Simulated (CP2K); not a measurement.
**CH3BF3Ge+ (SMILES [CH3][Ge+]([F])[B](F)F): GFN2-xTB**

What is the vertical electron affinity of CH3BF3Ge+ at GFN2-xTB? 

The calculation is run with CP2K 2026.2.

3 further runs of the same task are left out: 3 set aside as unsound or not needed.

**1. Starting point**

CH3BF3Ge+: 9 atoms, total charge +1, spin state singlet. SMILES: `[CH3][Ge+]([F])[B](F)F`. Geometry: a GFN2-xTB relaxation, a rough one for these elements and not checked as a minimum.

Bond lengths: C1–Ge2 2.003 Å, Ge2–F3 1.729 Å, Ge2–B4 2.228 Å, B4–F5 1.274 Å, B4–F6 1.276 Å, C1–H7 1.092 Å, C1–H8 1.097 Å, C1–H9 1.097 Å. Some angles: C1–Ge2–F3 103.8°, C1–Ge2–B4 154.9°, F3–Ge2–B4 101.3°, Ge2–B4–F5 115.3°, Ge2–B4–F6 119.5°, F5–B4–F6 125.2°, Ge2–C1–H7 111.8°, Ge2–C1–H8 107.1°, Ge2–C1–H9 107.2°, H7–C1–H8 110.9°.

**2. Energy and forces at GFN2-xTB**

Contents of qs.inp:

```
&GLOBAL
  PROJECT qs
  RUN_TYPE ENERGY_FORCE
  PRINT_LEVEL MEDIUM
&END

&FORCE_EVAL
  METHOD QS
  &DFT
    CHARGE 1
    MULTIPLICITY 1
    &QS
      METHOD XTB
      EPS_DEFAULT 1.0E-10
      &XTB
        GFN_TYPE TBLITE
        &TBLITE
          METHOD GFN2
        &END
        CHECK_ATOMIC_CHARGES F
      &END
    &END
    ! cluster boundary conditions
    &POISSON
      PERIODIC NONE
      POISSON_SOLVER ANALYTIC
    &END
    ! self-consistent field
    &SCF
      SCF_GUESS ATOMIC
      EPS_SCF 1.0E-07
      MAX_SCF 150
      ADDED_MOS 2
      &DIAGONALIZATION
        ALGORITHM STANDARD
      &END
      &MIXING
        METHOD DIRECT_P_MIXING
        ALPHA 0.4
      &END
    &END
    &PRINT
      &MOMENTS
        PERIODIC F
        REFERENCE COM
        MAX_MOMENT 1
      &END
      &MO ON
        ENERGIES T
        OCCUPATION_NUMBERS T
        NDIGITS 6
        &EACH
          QS_SCF 0
        &END
        ADD_LAST NUMERIC
      &END
      &HIRSHFELD OFF
      &END
    &END
  &END
  &SUBSYS
    &CELL
      ABC [angstrom] 17.3 15.4 13.8
      PERIODIC NONE
    &END
    &COORD
      SCALED T
      C    0.37065751   0.47091266   0.49813732
      Ge   0.48369566   0.49915877   0.49952500
      F    0.48584711   0.61142240   0.49810833
      B    0.60942630   0.46778994   0.50168225
      F    0.65456561   0.53307695   0.50587717
      F    0.63101358   0.38857760   0.49864601
      H    0.36050029   0.40102240   0.49413297
      H    0.34543439   0.50424188   0.43542717
      H    0.34553613   0.49796331   0.56457283
    &END
  &END
  ! extra output
  &PRINT
    &FORCES ON
    &END
  &END
&END
```

Run with:

```sh
$ OMP_NUM_THREADS=1 cp2k.psmp -i qs.inp > qs.out 2>&1
```

Standard output, shortened:

```text
CP2K| version string:                                       CP2K version 2026.2
[...]
 GLOBAL| Method name                                                        CP2K
[...]
 GLOBAL| Run type                                                   ENERGY_FORCE
[...]
                             - Atoms:                                          9
[...]
                             - Spherical basis functions:                     32
[...]
 Number of electrons:                                                         34
[...]
  *** SCF run converged in    20 steps ***
[...]
  Fermi energy:                                                -0.55581983613630
[...]
 TB_DIPOLE| Moment [Debye]         -4.52362515      -2.84722682      -0.01035030
 TB_DIPOLE| Derivative [a.u.]       0.00000000       0.00000000       0.00000000
[...]
 ENERGY| Total FORCE_EVAL ( QS ) energy [hartree]            -20.689260220298664
 FORCES| Atomic forces [hartree/bohr]
 FORCES|   Atom     x               y               z               |f|
 FORCES|      1 -6.70586686E-06 -2.08631003E-06  1.12654826E-05   1.32752567E-05
 FORCES|      2 -1.97936253E-05 -1.63729419E-05 -1.39352798E-05   2.92241826E-05
 FORCES|      3  3.72231167E-06  1.72974437E-05  1.70861926E-05   2.45966489E-05
 FORCES|      4  6.24026764E-06 -4.52768525E-06  2.64327572E-05   2.75341884E-05
 FORCES|      5  1.18805980E-06  6.63269073E-06 -1.88319234E-05   2.00011352E-05
 FORCES|      6 -1.08086240E-06 -1.37216281E-06 -1.12882976E-05   1.14226423E-05
 FORCES|      7  1.62111506E-06 -7.70244662E-06  5.62424691E-06   9.67408142E-06
 FORCES|      8  1.94964518E-05 -2.16008288E-06 -1.21093911E-05   2.30524390E-05
 FORCES|      9 -4.68785144E-06  1.02914951E-05 -4.24378750E-06   1.20789302E-05
 FORCES| Sum     1.05543693E-16  3.20822199E-17 -1.16009632E-16
 FORCES| Total atomic force                                       1.60084274E-16
[...]
```

Wall time 0.99 s (1 thread of Intel Xeon 6975P-C (Granite Rapids), shared host); peak memory 0.19 GiB.

**3. Doublet neutral CH3BF3Ge at the same level**

Contents of calc.inp:

```
&FORCE_EVAL
   METHOD QS
   &DFT
      MULTIPLICITY 2
      UKS T
      &QS
         METHOD XTB
         EPS_DEFAULT 1.0E-10
         &XTB
            GFN_TYPE TBLITE
            &TBLITE
               METHOD GFN2
            &END TBLITE
            CHECK_ATOMIC_CHARGES F
         &END XTB
      &END QS
      &POISSON
         PERIODIC NONE
         POISSON_SOLVER ANALYTIC
      &END POISSON
      ! SCF settings
      &SCF
         SCF_GUESS ATOMIC
         EPS_SCF 1.0E-07
         MAX_SCF 150
         ADDED_MOS 8
         &DIAGONALIZATION
            ALGORITHM STANDARD
         &END DIAGONALIZATION
         &MIXING
            METHOD DIRECT_P_MIXING
            ALPHA 0.4
         &END MIXING
         &SMEAR ON
            METHOD FERMI_DIRAC
            ELECTRONIC_TEMPERATURE [K] 300
            FIXED_MAGNETIC_MOMENT 1.0
         &END SMEAR
      &END SCF
      ! extra output
      &PRINT
         &MOMENTS
            PERIODIC F
            REFERENCE COM
            MAX_MOMENT 1
         &END MOMENTS
         &MO ON
            ENERGIES T
            OCCUPATION_NUMBERS T
            NDIGITS 6
            &EACH
               QS_SCF 0
            &END EACH
            ADD_LAST NUMERIC
         &END MO
         &HIRSHFELD OFF
         &END HIRSHFELD
      &END PRINT
   &END DFT
   &SUBSYS
      &CELL
         ABC 17.3 15.4 13.8
         PERIODIC NONE
      &END CELL
      &COORD
         SCALED T
         C    0.37065751   0.47091266   0.49813732
         Ge   0.48369566   0.49915877   0.49952500
         F    0.48584711   0.61142240   0.49810833
         B    0.60942630   0.46778994   0.50168225
         F    0.65456561   0.53307695   0.50587717
         F    0.63101358   0.38857760   0.49864601
         H    0.36050029   0.40102240   0.49413297
         H    0.34543439   0.50424188   0.43542717
         H    0.34553613   0.49796331   0.56457283
      &END COORD
   &END SUBSYS
   &PRINT
      &FORCES ON
      &END FORCES
   &END PRINT
&END FORCE_EVAL

&GLOBAL
   PROJECT calc
   RUN_TYPE ENERGY_FORCE
   PRINT_LEVEL MEDIUM
&END GLOBAL
```

Run with:

```sh
$ OMP_NUM_THREADS=1 cp2k.psmp -i calc.inp > calc.out 2>&1
```

Standard output, shortened:

```text
CP2K| version string:                                       CP2K version 2026.2
[...]
 GLOBAL| Method name                                                        CP2K
[...]
 GLOBAL| Run type                                                   ENERGY_FORCE
[...]
                             - Atoms:                                          9
[...]
                             - Spherical basis functions:                     32
[...]
 Number of electrons:                                                         18
[...]
  *** SCF run converged in    24 steps ***
[...]
  Fermi energy:                                                -0.28946835942957
[...]
 TB_DIPOLE| Moment [Debye]         -2.10982569      -2.27458363       0.00511620
 TB_DIPOLE| Derivative [a.u.]       0.00000000       0.00000000       0.00000000
[...]
 ENERGY| Total FORCE_EVAL ( QS ) energy [hartree]            -21.098291390962764
 FORCES| Atomic forces [hartree/bohr]
 FORCES|   Atom     x               y               z               |f|
 FORCES|      1 -4.81364829E-03  3.93270171E-03  9.39771878E-05   6.21660553E-03
 FORCES|      2  4.39736768E-02 -2.77693698E-02  7.13298845E-04   5.20127959E-02
 FORCES|      3 -3.81457653E-03  1.97431212E-02  1.04884678E-04   2.01085263E-02
 FORCES|      4 -7.69642418E-02  1.49266934E-02 -1.47676830E-03   7.84122537E-02
 FORCES|      5  2.57575834E-02  2.80553944E-02  1.53396903E-03   3.81170738E-02
 FORCES|      6  1.43502052E-02 -3.69978920E-02 -7.48862762E-04   3.96904673E-02
 FORCES|      7  9.52213083E-04  6.17575371E-03  2.10668227E-04   6.25228156E-03
 FORCES|      8  3.27291602E-04 -4.43478188E-03  4.90799683E-03   6.62290291E-03
 FORCES|      9  2.31496648E-04 -3.63162071E-03 -5.33916374E-03   6.46134112E-03
 FORCES| Sum     6.40492433E-17  5.07406617E-17 -1.21430643E-16
 FORCES| Total atomic force                                       1.46363662E-16
[...]
```

Run time: 0.99 s. Hardware: 1 thread of Intel Xeon 6975P-C (Granite Rapids), shared host; peak memory 0.19 GiB.

**4. What came out**

At GFN2-xTB:

```
                                                           quantity          value
                                    singlet CH3BF3Ge+: total energy   -20.68926 Eh
                                     singlet CH3BF3Ge+: HOMO energy      -17.51 eV
                                     singlet CH3BF3Ge+: LUMO energy      -14.25 eV
                                   singlet CH3BF3Ge+: HOMO–LUMO gap        3.26 eV
                               singlet CH3BF3Ge+: dispersion energy   -9.88 kJ/mol
                        singlet CH3BF3Ge+: largest force on an atom     0.002 eV/Å
                             doublet neutral CH3BF3Ge: total energy   -21.09829 Eh
doublet neutral CH3BF3Ge: dipole moment (from atomic charges alone)         3.10 D
       doublet neutral CH3BF3Ge: HOMO energy (highest over α and β)       -8.00 eV
        doublet neutral CH3BF3Ge: LUMO energy (lowest over α and β)       -7.60 eV
                        doublet neutral CH3BF3Ge: dispersion energy  -11.19 kJ/mol
                 doublet neutral CH3BF3Ge: largest force on an atom     4.032 eV/Å
                vertical electron affinity (to the doublet neutral)      11.130 eV
```

In words: At fixed nuclei the extra electron is bound by 11.13 eV (257 kcal/mol). No empirical shift is applied, and without it xTB methods put this difference several eV too high. The dipole (doublet neutral CH3BF3Ge) comes from point charges on the atoms alone, without atomic dipoles, so it is partial.
